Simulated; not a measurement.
This script for a rigid scan of one bond length of CH₅BOS, SMILES CB(O)S with the DFT code, driven from Python holds a mistake.

The script reads `ch5bos.xyz`:
```text
9

C     0.21769    0.85792   -0.66519
B     0.09693   -0.49814    0.14741
O     0.86358   -1.53507   -0.17889
S    -1.09697   -0.64569    1.52724
H    -0.71163    1.09499   -1.18059
H     0.44027    1.70143   -0.01405
H     1.00293    0.79831   -1.41305
H     0.78221   -2.35242    0.31396
H    -1.59501    0.57867    1.46317
```

`scan.py`
```python
import dft as az
import numpy as np

mol = az.Crystal.molecule_from_extxyz("ch5bos.xyz")

symbols = [site.symbol for site in mol.cartesian_sites]
start = np.array([site.position_ang for site in mol.cartesian_sites])
axis = (start[8] - start[3]) / np.linalg.norm(start[8] - start[3])
moving = [8]
lengths, energies = [1.165, 1.217, 1.27, 1.323, 1.376, 1.429, 1.482, 1.562], []
for length in lengths:
    xyz = start.copy()
    xyz[moving] += (length - np.linalg.norm(start[8] - start[3])) * axis
    point = az.Crystal.molecule()
    for symbol, place in zip(symbols, xyz):
        point = point.atom(symbol, place.tolist())
    calculation = (
        point.calculation()
        .basis(gaussian="6-31G*")
        .functional("pbe")
        .spin("collinear", total=3)
    )
    report = calculation.run(threads=1).report
    energies.append(report["free_energy_ev"])
    print(f"r = {length:6.3f} A  E = {energies[-1]:.5f} eV  <S^2> = {abs(report['mean_field']['state']['spin_squared']):.3f}")

fit = np.polynomial.Polynomial.fit(lengths, np.array(energies) - min(energies), 4).convert()
roots = [r.real for r in fit.deriv().roots() if abs(r.imag) < 1e-9 and fit.deriv(2)(r.real) > 0]
r_e = min(roots, key=lambda r: abs(r - lengths[int(np.argmin(energies))]))
print(f"minimum of the fit at {r_e:.4f} A, force constant {fit.deriv(2)(r_e):.2f} eV/A^2")
```

```console
$ python scan.py
Traceback (most recent call last):
  File "scan.py", line 23, in <module>
    report = calculation.run(threads=1).report
             ~~~~~~~~~~~~~~~^^^^^^^^^^^
  ...
dft.GaussianBasisError: a molecule whose nuclei and cores have a total charge of 40 cannot have a net charge of 0 together with 3 unpaired electrons
$ echo $?
1
```
(Library frames cut from the traceback.)

Find the fault and give the corrected script.

The fault: the count of unpaired electrons doesn't fit the count of electrons. Mended:

```diff
--- before
+++ after
@@ -20,3 +20,2 @@
         .functional("pbe")
-        .spin("collinear", total=3)
     )
```

After the fix:

`python scan.py` gives:
```text
r =  1.165 A  E = -14668.63007 eV  <S^2> = 0.000
r =  1.217 A  E = -14668.97608 eV  <S^2> = 0.000
r =  1.270 A  E = -14669.18404 eV  <S^2> = 0.000
r =  1.323 A  E = -14669.28007 eV  <S^2> = 0.000
r =  1.376 A  E = -14669.29111 eV  <S^2> = 0.000
r =  1.429 A  E = -14669.23829 eV  <S^2> = 0.000
r =  1.482 A  E = -14669.13809 eV  <S^2> = 0.000
r =  1.562 A  E = -14668.92488 eV  <S^2> = 0.000
minimum of the fit at 1.3566 A, force constant 25.11 eV/A^2
```

Total energies depend on the basis set; only differences at equal settings carry meaning. The rest of the molecule is held rigid at a force-field or estimated start geometry, and the basis set is modest; single-reference methods fail as a bond breaks. The orbitals are restricted, so S² is zero by construction. Hardware and time: 12 s on 1 thread of Arm Neoverse V2, on a shared host, peak memory 0.18 GiB.
